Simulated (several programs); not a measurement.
# What each method gives for BeSiAs2 (ordering on zincblende)

BeSiAs2, ordered on the zincblende lattice (P-4m2) with 4 atoms a cell, relaxed with r2SCAN in the unnamed code, was computed with several methods. It is tetragonal, P-4m2 (No. 115); conventional cell a = 3.769 Å, c = 5.319 Å, 18.89 Å³ an atom. Around Be lie 4 As at 2.25 Å; around As lie 2 Be at 2.25 Å and 2 Si at 2.37 Å; around Si lie 4 As at 2.37 Å. The structure was generated, not taken from experiment, and needn't be the ground state; spin polarisation is off.

```cif
data_structure
_symmetry_space_group_name_H-M 'P 1'
_symmetry_Int_Tables_number 1
_cell_length_a 3.7690
_cell_length_b 3.7690
_cell_length_c 5.3189
_cell_angle_alpha 90.000
_cell_angle_beta 90.000
_cell_angle_gamma 90.000
_cell_volume 75.56
loop_
_atom_site_label
_atom_site_type_symbol
_atom_site_fract_x
_atom_site_fract_y
_atom_site_fract_z
_atom_site_occupancy
Be1 Be 0.00000 0.00000 0.00000 1
As1 As 0.00000 0.50000 0.22972 1
Si1 Si 0.50000 0.50000 0.50000 1
As2 As 0.50000 0.00000 0.77028 1
```

Gaps and times are for a single point on this cell; volume and bulk modulus come from each method's own relaxation or energy curve at fixed shape, which is too stiff where a cell has free coordinates or axes. Times are rough, from shared hosts (Arm Neoverse V1; Intel Xeon Platinum 8488C), and each method has its own mesh and cell size. A double dagger marks a value from a curve with shape and coordinates held. PM6 (MOPAC), PM7 (MOPAC), GFN1-xTB (tblite), GFN2-xTB (tblite) treat a cluster of cells at its zone centre, which samples few k points: where these miss a band edge, the gap comes out too large for that reason alone. Gaps from k meshes are read at a limited set of points (mesh, symmetry points, PBE's band edges), so each method's own least gap may be somewhat smaller. xTB and the PM methods were fitted mostly to molecules, and can miss a solid's gap by electronvolts. Minimal bases can be far off for gaps. Times of the plane-wave ladder aren't listed, since it ran on unlike processors and cards. GLLB-SC's gap includes the derivative discontinuity. G0W0 is at finite bands, cutoff and mesh. d marks a direct gap, i an indirect one (no mark: not told apart), a dash a value that wasn't computed or didn't pass its checks.

```
                               method              kind  gap (eV)  own volume (Å³/atom)  bulk modulus (GPa)  atoms computed  processor time
                               PBEsol         semilocal         –                 18.70                   –               4               –
 light PBE (260 eV and a coarse mesh)  light plane-wave    0.74 i                     –                   –               4           1.7 s
                       PBE/SZV (CP2K)       small basis    1.76 i                     –                   –               4               –
                    GFN1-xTB (tblite)     tight binding      1.31                18.38‡                 96‡         cluster               –
                    GFN2-xTB (tblite)     tight binding      1.44                19.47‡                 64‡         cluster               –
               PBE/single zeta (GPAW)       small basis    0.73 i                     –                   –               4               –
                      PBE/DZVP (CP2K)       small basis    0.75 i                     –                   –               4               –
                                  PBE         semilocal    0.72 i                 19.26                 79‡               4               –
                       GLLB-SC (GPAW)   model potential      1.35                     –                   –               4               –
                                  LDA         semilocal    0.63 i                     –                   –               4               –
                          PM6 (MOPAC)    semi-empirical      2.87                     –                   –         cluster               –
                          PM7 (MOPAC)    semi-empirical      4.21                17.41‡                178‡         cluster               –
                               r2SCAN         semilocal    0.97 i                 18.89                 87‡               4               –
                              PBE+SOC         semilocal    0.62 i                     –                   –               4               –
   G0W0@LDA (140 eV screening cutoff)         many-body      1.22                     –                   –               4               –
G0W0@r2SCAN (140 eV screening cutoff)         many-body      1.44                     –                   –               4               –
 G0W0@HSE06 (140 eV screening cutoff)         many-body      1.55                     –                   –               4               –
                                 PBE0            hybrid    1.98 i                     –                   –               4               –
                                HSE06            hybrid    1.33 i                     –                   –               4               –
   G0W0@PBE (210 eV screening cutoff)         many-body      1.31                     –                   –               4               –
```

Against HSE06 (1.33 eV) and with closed or daggered gaps left aside, the nearest gap at the points sampled is that of GFN1-xTB (tblite) (-0.02 eV) and the farthest that of PM7 (MOPAC) (+2.88 eV). HSE06 is only a yardstick of convenience, and nearness to it can be luck.

Volumes against r2SCAN's: PBEsol -1.0 %, PBE +2.0 %.

Only the rows marked +SOC include spin-orbit coupling.
